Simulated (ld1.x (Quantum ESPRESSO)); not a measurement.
# Br: generating and testing a TM potential

Aim: build the potential from the settings below, then test how well it stands in for the atom: other configurations, scattering, ghost states and the plane-wave cutoff that it needs.

Program: ld1.x (Quantum ESPRESSO) 7.5. Reference atom: PBE, scalar-relativistic, spherical and spin-unpolarised. All values are calculated.

### Step 1. Starting point

Typed settings, in words:

* element: bromine (Br, Z = 35)
* type: norm-conserving Troullier–Martins (Kleinman–Bylander form)
* frozen core: [Ne]
* valence charge: 25
* reference configuration: 3s2 3p6 3d10 4s2 4p5
* partial waves: 3s (bound): rc 0.70 bohr; 3p (bound): rc 0.65 bohr; 3d (bound): rc 1.00 bohr
* occupied shells without a wave: 4p, 4s
* local potential: the d channel
* core correction: Bessel-smoothed model core, default radius (core density twice the valence density)

The outer shells as boxes (Hund's rule for the drawing; the calculation is spin-unpolarised):

```
[Ne] core
3s [↑↓]
3p [↑↓][↑↓][↑↓]
3d [↑↓][↑↓][↑↓][↑↓][↑↓]
4s [↑↓]
4p [↑↓][↑↓][↑ ]
```

The nodes and maxima of the atom's own shells, from an earlier all-electron run, set the scale for the radii.

All-electron outer shells of the reference configuration (PBE, scalar-relativistic, ld1.x):

| shell | level (eV) | outermost node (bohr) | outermost maximum (bohr) |
| --- | --- | --- | --- |
| 2s | -1733.10 | 0.06 | 0.16 |
| 2p | -1528.56 | – | 0.13 |
| 3s | -238.08 | 0.23 | 0.48 |
| 3p | -173.49 | 0.21 | 0.48 |
| 3d | -66.72 | – | 0.43 |
| 4s | -20.13 | 0.67 | 1.41 |
| 4p | -7.86 | 0.70 | 1.66 |

### Step 2. The generation run

Contents of Br.in:

```
 &input
   title='Br', zed=35., rel=1, dft='PBE', iswitch=3,
   config='[Ar] 3d10 4s2 4p5',
   nld=3, rlderiv=1.10, eminld=-19.0, emaxld=5.0, deld=0.04
 /
 &inputp
   pseudotype=2, tm=.true., lloc=2,
   nlcc=.true., new_core_ps=.true.,
   file_pseudopw='Br.UPF', file_wfcaegen='ae.wfc', file_wfcncgen='nc.wfc', file_beta='beta', file_chi='chi'
 /
3
3S  1  0   2.00   0.00  0.70  0.70  0.0
3P  2  1   6.00   0.00  0.65  0.65  0.0
3D  3  2  10.00   0.00  1.00  1.00  0.0
 &test
   configts(1)='3s2 3p6 3d10 4s2 4p5'
 /
```

Run with:

```
ld1.x < Br.in > Br.out
```

The output, Br.out (without the banner and most projector matrices):

```text
     Program LD1 v.7.5
     --------------------------- All-electron run ----------------------------

     Br
     scalar relativistic calculation

     atomic number is 35.00
     dft =PBE   lsd =0 sic =0 latt =0  beta=0.20 tr2=1.0E-14
     Exchange-correlation= PBE
                           (   1   4   3   4   0   0   0)
     mesh =1213 r(mesh) =  98.95369 a.u. xmin = -7.00 dx = 0.01250
     1 Ry =  13.60569312 eV, c = 137.03599908

     n l     nl                  e(Ry)          e(Ha)          e(eV)
     1 0     1S 1( 2.00)      -978.8645      -489.4322    -13318.1300
     2 0     2S 1( 2.00)      -127.3806       -63.6903     -1733.1013
     2 1     2P 1( 6.00)      -112.3470       -56.1735     -1528.5587
     3 0     3S 1( 2.00)       -17.4982        -8.7491      -238.0753
     3 1     3P 1( 6.00)       -12.7514        -6.3757      -173.4923
     3 2     3D 1(10.00)        -4.9037        -2.4519       -66.7184
     4 0     4S 1( 2.00)        -1.4798        -0.7399       -20.1342
     4 1     4P 1( 5.00)        -0.5777        -0.2888        -7.8596

     final scf error:  9.2E-15 reached in  38 iterations

     Etot =   -5212.829535 Ry,   -2606.414768 Ha,  -70924.158959 eV

     Ekin =    5325.613312 Ry,    2662.806656 Ha,   72458.660419 eV
     Encl =  -12569.667307 Ry,   -6284.833654 Ha, -171019.036043 eV
     Eh   =    2215.406330 Ry,    1107.703165 Ha,   30142.138670 eV
     Exc  =    -184.181870 Ry,     -92.090935 Ha,   -2505.922004 eV

     normalization and overlap integrals

     s(1S/1S) =  1.000000  <r> =   0.0427  <r2> =    0.0025  r(max) =   0.0279
     s(2S/2S) =  1.000000  <r> =   0.1895  <r2> =    0.0424  r(max) =   0.1584
     s(2P/2P) =  1.000000  <r> =   0.1654  <r2> =    0.0335  r(max) =   0.1280
     s(3S/3S) =  1.000000  <r> =   0.5514  <r2> =    0.3498  r(max) =   0.4817
     s(3P/3P) =  1.000000  <r> =   0.5641  <r2> =    0.3728  r(max) =   0.4817
     s(3D/3D) =  1.000000  <r> =   0.5904  <r2> =    0.4326  r(max) =   0.4305
     s(4S/4S) =  1.000000  <r> =   1.6749  <r2> =    3.2214  r(max) =   1.4115
     s(4P/4P) =  1.000000  <r> =   2.1055  <r2> =    5.2358  r(max) =   1.6606

     ------------------------ End of All-electron run ------------------------

     --------------------- Generating NC pseudopotential ---------------------

      Generating local pot.: lloc=2, matching radius rcloc =   1.0000

      Computing core charge for nlcc:

       r > 0.25 : true rho core
      Core charge pseudized with two Bessel functions
      Integrated core pseudo-charge :  14.99

      Wfc   3S  rcut= 0.701  Using Troullier-Martins method

      Wfc   3P  rcut= 0.650  Using Troullier-Martins method

     ------------------- End of pseudopotential generation -------------------

     [... the all-electron block is printed once more ...]


     Computing logarithmic derivative in   1.10619
     Computing logarithmic derivative in   1.10619
     Computing the partial wave expansion
     R is outside the sphere for l=    0 j= 0.00
     R is outside the sphere for l=    1 j= 0.00
       no projector for channel:   2

     ---------------------- Testing the pseudopotential ----------------------

     Br
     scalar relativistic calculation

     atomic number is 35.00   valence charge is 25.00
     dft =PBE   lsd =0 sic =0 latt =0  beta=0.20 tr2=1.0E-14
     mesh =1213 r(mesh) =  98.95369 xmin = -7.00 dx = 0.01250

     n l     nl             e AE (Ry)        e PS (Ry)    De AE-PS (Ry)
     1 0     3S   1( 2.00)      -17.49821      -17.49848        0.00027
     2 1     3P   1( 6.00)      -12.75145      -12.75192        0.00047
     3 2     3D   1(10.00)       -4.90371       -4.90375        0.00003
     2 0     4S   1( 2.00)       -1.47984       -1.50753        0.02769  !
     3 1     4P   1( 5.00)       -0.57767       -0.51178       -0.06589  !

     eps = 3.2E-16  iter = 25

     Etot =   -5212.829535 Ry,   -2606.414768 Ha,  -70924.158959 eV
     Etotps =  -886.224389 Ry,    -443.112195 Ha,  -12057.697076 eV

     Ekin =     473.840714 Ry,     236.920357 Ha,    6446.931343 eV
     Encl =   -2008.412792 Ry,   -1004.206396 Ha,  -27325.848118 eV
     Ehrt =     668.645938 Ry,     334.322969 Ha,    9097.391438 eV
     Ecxc =    -136.507628 Ry,     -68.253814 Ha,   -1857.280901 eV
     (Ecc =     -67.880157 Ry,     -33.940078 Ha,    -923.556585 eV)
     Epseu=     116.209380 Ry,      58.104690 Ha,    1581.109162 eV

     ---------------------- End of pseudopotential test ----------------------
```

Run time: 3 s. Hardware: 1 thread, shared host. This counts the later configuration tests of the new file too.

Partial waves on a coarse radial grid (AE all-electron, PS pseudo):

```tsv
r (bohr)	3p AE	3p PS
0.050	-0.5089	0.0384
0.100	-0.7798	0.1497
0.150	-0.5497	0.3224
0.200	-0.0734	0.5387
0.250	0.4332	0.7752
0.300	0.8580	1.0057
0.350	1.1624	1.2036
0.400	1.3477	1.3475
0.450	1.4327	1.4252
0.500	1.4415	1.4376
0.550	1.3965	1.3956
0.600	1.3166	1.3166
0.650	1.2164	1.2164
0.700	1.1063	1.1063
0.750	0.9940	0.9940
0.800	0.8842	0.8842
0.850	0.7803	0.7803
0.900	0.6840	0.6840
0.950	0.5964	0.5964
1.000	0.5175	0.5175
1.050	0.4473	0.4473
1.100	0.3853	0.3853
1.150	0.3311	0.3311
1.200	0.2837	0.2837
1.250	0.2427	0.2427
1.300	0.2072	0.2072
```

### Step 3. Testing the new file in other configurations

Contents of Br.test.in:

```
 &input
   title='Br', zed=35., rel=1, dft='PBE', iswitch=2,
   config='[Ar] 3d10 4s2 4p5'
 /
 &test
   file_pseudo='Br.UPF', nconf=8,
   configts(1)='3s2 3p6 3d10 4s2 4p5',
   configts(2)='3s2 3p6 3d10 4s2 4p4',
   configts(3)='3s2 3p6 3d10 4s2 4p3',
   configts(4)='3s2 3p6 3d10 4s2 4p2',
   configts(5)='3s2 3p6 3d10 4s1 4p6',
   configts(6)='3s1 3p6 3d10 4s2 4p5',
   configts(7)='3s2 3p5 3d10 4s2 4p5',
   configts(8)='3s2 3p6 3d10 4s2 4p1'
 /
```

Run with:

```
ld1.x < Br.test.in > Br.test.out
```

Br.test.out, the pseudopotential blocks:

```text
     ---------------------- Testing the pseudopotential ----------------------

     Br
     scalar relativistic calculation

     atomic number is 35.00   valence charge is 25.00
     dft =PBE   lsd =0 sic =0 latt =0  beta=0.20 tr2=1.0E-14
     mesh =1213 r(mesh) =  98.95369 xmin = -7.00 dx = 0.01250

     n l     nl             e AE (Ry)        e PS (Ry)    De AE-PS (Ry)
     1 0     3S   1( 2.00)      -17.49821      -17.49848        0.00027
     2 1     3P   1( 6.00)      -12.75145      -12.75192        0.00047
     3 2     3D   1(10.00)       -4.90371       -4.90375        0.00003
     2 0     4S   1( 2.00)       -1.47984       -1.50753        0.02769  !
     3 1     4P   1( 5.00)       -0.57767       -0.51178       -0.06589  !

     eps = 3.3E-16  iter = 25

     Etot =   -5212.829535 Ry,   -2606.414768 Ha,  -70924.158959 eV
     Etotps =  -886.224389 Ry,    -443.112195 Ha,  -12057.697076 eV

     Ekin =     473.840714 Ry,     236.920357 Ha,    6446.931343 eV
     Encl =   -2008.412792 Ry,   -1004.206396 Ha,  -27325.848118 eV
     Ehrt =     668.645938 Ry,     334.322969 Ha,    9097.391438 eV
     Ecxc =    -136.507628 Ry,     -68.253814 Ha,   -1857.280901 eV
     (Ecc =     -67.880157 Ry,     -33.940078 Ha,    -923.556585 eV)
     Epseu=     116.209380 Ry,      58.104690 Ha,    1581.109162 eV

     ---------------------- End of pseudopotential test ----------------------

     ---------------------- Testing the pseudopotential ----------------------

     Br
     [...]
     n l     nl             e AE (Ry)        e PS (Ry)    De AE-PS (Ry)
     1 0     3S   1( 2.00)      -18.32257      -18.28333       -0.03924  !
     2 1     3P   1( 6.00)      -13.57565      -13.53692       -0.03872  !
     3 2     3D   1(10.00)       -5.72681       -5.68843       -0.03838  !
     2 0     4S   1( 2.00)       -2.23398       -2.24646        0.01248  !
     3 1     4P   1( 4.00)       -1.28406       -1.19814       -0.08592  !

     eps = 7.4E-15  iter = 26

     Etot =   -5211.906836 Ry,   -2605.953418 Ha,  -70911.604995 eV
     Etotps =  -885.377855 Ry,    -442.688927 Ha,  -12046.179387 eV
     dEtot_ae =       0.922699 Ry
     dEtot_ps =       0.846535 Ry,   Delta E=       0.076165 Ry

     [...]
     ---------------------- End of pseudopotential test ----------------------

     ---------------------- Testing the pseudopotential ----------------------

     Br
     [...]
     n l     nl             e AE (Ry)        e PS (Ry)    De AE-PS (Ry)
     1 0     3S   1( 2.00)      -19.27105      -19.18833       -0.08272  !
     2 1     3P   1( 6.00)      -14.52376      -14.44198       -0.08178  !
     3 2     3D   1(10.00)       -6.67274       -6.59251       -0.08023  !
     2 0     4S   1( 2.00)       -3.07502       -3.07961        0.00458
     3 1     4P   1( 3.00)       -2.07453       -1.97275       -0.10178  !

     eps = 6.7E-15  iter = 26

     Etot =   -5210.233974 Ry,   -2605.116987 Ha,  -70888.844544 eV
     Etotps =  -883.798850 Ry,    -441.899425 Ha,  -12024.695930 eV
     dEtot_ae =       2.595562 Ry
     dEtot_ps =       2.425539 Ry,   Delta E=       0.170022 Ry

     [...]
     ---------------------- End of pseudopotential test ----------------------

     ---------------------- Testing the pseudopotential ----------------------

     Br
     [...]
     n l     nl             e AE (Ry)        e PS (Ry)    De AE-PS (Ry)
     1 0     3S   1( 2.00)      -20.32406      -20.19188       -0.13218  !
     2 1     3P   1( 6.00)      -15.57613      -15.44542       -0.13071  !
     3 2     3D   1(10.00)       -7.72172       -7.59419       -0.12753  !
     2 0     4S   1( 2.00)       -3.98388       -3.98700        0.00311
     3 1     4P   1( 2.00)       -2.93163       -2.81765       -0.11398  !

     eps = 1.0E-15  iter = 24

     Etot =   -5207.736308 Ry,   -2603.868154 Ha,  -70854.862071 eV
     Etotps =  -881.408959 Ry,    -440.704479 Ha,  -11992.179805 eV
     dEtot_ae =       5.093227 Ry
     dEtot_ps =       4.815431 Ry,   Delta E=       0.277797 Ry

     [...]
     ---------------------- End of pseudopotential test ----------------------

     ---------------------- Testing the pseudopotential ----------------------

     Br
     [...]
     n l     nl             e AE (Ry)        e PS (Ry)    De AE-PS (Ry)
     1 0     3S   1( 2.00)      -17.61472      -17.69186        0.07714  !
     2 1     3P   1( 6.00)      -12.86733      -12.94109        0.07377  !
     3 2     3D   1(10.00)       -5.01740       -5.08491        0.06751  !
     2 0     4S   1( 1.00)       -1.53798       -1.59552        0.05755  !
     3 1     4P   1( 6.00)       -0.62168       -0.55929       -0.06239  !

     eps = 8.6E-15  iter = 26

     Etot =   -5211.920279 Ry,   -2605.960139 Ha,  -70911.787892 eV
     Etotps =  -885.208745 Ry,    -442.604372 Ha,  -12043.878529 eV
     dEtot_ae =       0.909257 Ry
     dEtot_ps =       1.015644 Ry,   Delta E=      -0.106388 Ry

     [...]
     ---------------------- End of pseudopotential test ----------------------

     ---------------------- Testing the pseudopotential ----------------------

     Br
     [...]
     n l     nl             e AE (Ry)        e PS (Ry)    De AE-PS (Ry)
     1 0     3S   1( 1.00)      -19.33345      -19.30707       -0.02638  !
     2 1     3P   1( 6.00)      -14.57123      -14.54288       -0.02836  !
     3 2     3D   1(10.00)       -6.69420       -6.65268       -0.04152  !
     2 0     4S   1( 2.00)       -2.43840       -2.51139        0.07299  !
     3 1     4P   1( 5.00)       -1.42099       -1.31109       -0.10990  !

     eps = 3.6E-15  iter = 21

     Etot =   -5194.436118 Ry,   -2597.218059 Ha,  -70673.903770 eV
     Etotps =  -867.834671 Ry,    -433.917335 Ha,  -11807.492214 eV
     dEtot_ae =      18.393417 Ry
     dEtot_ps =      18.389718 Ry,   Delta E=       0.003699 Ry

     [...]
     ---------------------- End of pseudopotential test ----------------------

     ---------------------- Testing the pseudopotential ----------------------

     Br
     [...]
     n l     nl             e AE (Ry)        e PS (Ry)    De AE-PS (Ry)
     1 0     3S   1( 2.00)      -19.31899      -19.29085       -0.02814  !
     2 1     3P   1( 5.00)      -14.55761      -14.52773       -0.02988  !
     3 2     3D   1(10.00)       -6.67825       -6.63912       -0.03913  !
     2 0     4S   1( 2.00)       -2.43750       -2.50618        0.06869  !
     3 1     4P   1( 5.00)       -1.42072       -1.31130       -0.10942  !

     eps = 1.4E-15  iter = 21

     Etot =   -5199.198496 Ry,   -2599.599248 Ha,  -70738.699218 eV
     Etotps =  -872.598326 Ry,    -436.299163 Ha,  -11872.305039 eV
     dEtot_ae =      13.631040 Ry
     dEtot_ps =      13.626063 Ry,   Delta E=       0.004976 Ry

     [...]
     ---------------------- End of pseudopotential test ----------------------

     ---------------------- Testing the pseudopotential ----------------------

     Br
     [...]
     n l     nl             e AE (Ry)        e PS (Ry)    De AE-PS (Ry)
     1 0     3S   1( 2.00)      -21.46927      -21.28035       -0.18891  !
     2 1     3P   1( 6.00)      -16.72036      -16.53359       -0.18677  !
     3 2     3D   1(10.00)       -8.86124       -8.67975       -0.18149  !
     2 0     4S   1( 2.00)       -4.94764       -4.95665        0.00901  !
     3 1     4P   1( 1.00)       -3.84312       -3.72161       -0.12151  !

     eps = 7.0E-15  iter = 24

     Etot =   -5204.353576 Ry,   -2602.176788 Ha,  -70808.837653 eV
     Etotps =  -878.143848 Ry,    -439.071924 Ha,  -11947.755715 eV
     dEtot_ae =       8.475960 Ry
     dEtot_ps =       8.080541 Ry,   Delta E=       0.395419 Ry

     [...]
     ---------------------- End of pseudopotential test ----------------------
```

Energies count from the reference configuration 3s2 3p6 3d10 4s2 4p5; the error is all-electron less pseudo.

```csv
valence configuration,charge,ΔE all-electron (eV),error AE − PS (meV)
3s2 3p6 3d10 4s2 4p4,+1,12.554,+1036
3s2 3p6 3d10 4s2 4p3,+2,35.314,+2313
3s2 3p6 3d10 4s2 4p2,+3,69.297,+3780
3s2 3p6 3d10 4s1 4p6,0,12.371,-1447
3s1 3p6 3d10 4s2 4p5,+1,250.255,+50
3s2 3p5 3d10 4s2 4p5,+1,185.460,+68
3s2 3p6 3d10 4s2 4p1,+4,115.321,+5380
```

### Step 4. Logarithmic derivatives

Taken from the files of the generation run. The phase is arctan(r·u′/u) with u = r·R, unwrapped, with energies in Ry. A pole is an energy at which the radial function vanishes at the test radius. The pseudo phase is shifted by a multiple of π to meet the all-electron one at the reference energy. Levels narrower than the energy grid can be missing from the poles. The last column is the largest difference on the grid between −1 and +1 Ry.

| channel | radius (bohr) | reference (Ry) | poles AE | poles PS | window around the reference with phases within 0.05 rad (Ry) | largest difference near zero (rad) |
| --- | --- | --- | --- | --- | --- | --- |
| s | 1.11 | -17.50 | -16.73 | -16.72, 4.85 | below -1.0 | 0.322 |
| p | 1.11 | -12.75 | -11.78 | -11.76 | below -1.0 | 0.083 |
| d | 1.11 | -4.90 | -3.63 | -3.59 | below 1.9 | 0.035 |

Phases (rad) along the scan:

```tsv
E (Ry)	s AE	s PS	d AE	d PS
-19.00	0.986	0.994	1.351	1.354
-18.04	-0.518	-0.510	1.344	1.347
-17.08	-1.496	-1.495	1.337	1.340
-16.12	-1.644	-1.641	1.328	1.331
-15.16	-1.704	-1.700	1.318	1.322
-14.20	-1.740	-1.736	1.306	1.311
-13.24	-1.766	-1.761	1.293	1.298
-12.28	-1.788	-1.782	1.277	1.282
-11.32	-1.808	-1.802	1.256	1.263
-10.36	-1.829	-1.821	1.229	1.237
-9.40	-1.849	-1.840	1.192	1.201
-8.44	-1.871	-1.861	1.134	1.146
-7.48	-1.896	-1.885	1.027	1.043
-6.52	-1.925	-1.912	0.753	0.776
-5.56	-1.958	-1.944	-0.333	-0.317
-4.60	-1.997	-1.983	-1.318	-1.317
-3.64	-2.046	-2.034	-1.570	-1.563
-2.68	-2.108	-2.103	-1.678	-1.666
-1.72	-2.189	-2.202	-1.744	-1.727
-0.76	-2.300	-2.362	-1.794	-1.772
0.20	-2.455	-2.648	-1.839	-1.810
1.16	-2.675	-3.182	-1.885	-1.845
2.12	-2.975	-3.861	-1.934	-1.881
3.08	-3.330	-4.314	-1.992	-1.920
4.04	-3.666	-4.568	-2.063	-1.965
5.00	-3.927	-4.735	-2.158	-2.017
```

### Step 5. Plane-wave convergence, by spherical Bessel functions

A separate test, outside the generator: the pseudo-atom's Hamiltonian at the reference potential is diagonalised in spherical Bessel functions j_l(qr) that vanish at 20 bohr, with q² up to the cutoff.

All-electron valence levels (Ry): 3s -17.4982, 4s -1.4798, 3p -12.7515, 4p -0.5777, 3d -4.9037. The lowest levels of each channel (Ry) by cutoff; the last column sums, over occupied levels, occupation times the distance from the level at 400 Ry. A positive value at high cutoff is not a bound level.

```tsv
cutoff (Ry)	s #1	s #2	p #1	p #2	d #1	f #1	Σ f·Δε (mRy)
8	-11.2271	-0.5562	-2.2332	0.0023	0.0697	0.1178	129846.2
15	-14.6701	-0.9620	-4.4602	-0.0594	0.0676	0.1178	108457.6
25	-16.5964	-1.2807	-7.0469	-0.1766	0.0570	0.1178	87755.3
40	-17.0515	-1.4104	-9.8227	-0.3317	-0.0828	0.1178	67757.8
55	-17.0633	-1.4258	-11.4788	-0.4261	-0.4266	0.1178	53855.5
90	-17.2622	-1.4330	-12.6102	-0.4935	-2.1562	0.1178	29022.6
120	-17.4080	-1.4444	-12.7318	-0.5068	-3.5933	0.1178	13541.7
180	-17.4688	-1.4813	-12.7392	-0.5114	-4.7662	0.1178	1549.8
260	-17.4831	-1.5030	-12.7496	-0.5116	-4.9012	0.1178	64.6
400	-17.4971	-1.5068	-12.7513	-0.5118	-4.9030	0.1178	0.0
```

The sum stays within 10 mRy only somewhere over 300 Ry and within 1 mRy only somewhere over 300 Ry. The sum leaves out empty levels, which can need more. Ghost test: no level below the all-electron spectrum of its channel (s, p, d, f tested).

### Step 6. Outcome

| quantity | value |
| --- | --- |
| cutoffs for 10 and 1 mRy, occupied levels | over 300 Ry and over 300 Ry |
| bound ghosts | none found |
| largest miss of a reference level | 896 meV (4p) |
| largest test error (AE − PS) | +5380 meV, for 3s2 3p6 3d10 4s2 4p1 |
| largest phase difference near zero energy, channels read | 0.322 rad |

**Reading.** Already in the reference configuration the 4p level is off by 896 meV; it has no partial wave or projector of its own. By total energies transferability is poor: the largest error is 5380 meV on 115.3 eV, for 3s2 3p6 3d10 4s2 4p1. That test lies far up in energy; among those under 40 eV, nearer to bonding, the largest error is 2313 meV. The potential is very hard: the looser tolerance needs over 300 Ry. The slowest occupied level is 3s: taken alone it needs over 300 Ry to come within 1 mRy, against 300 Ry for 4s. No bound ghost shows below the valence levels. Of the channels read, s scatters worst near zero energy, by up to 0.32 rad. These are tests on the free atom; a crystal test is still owed.
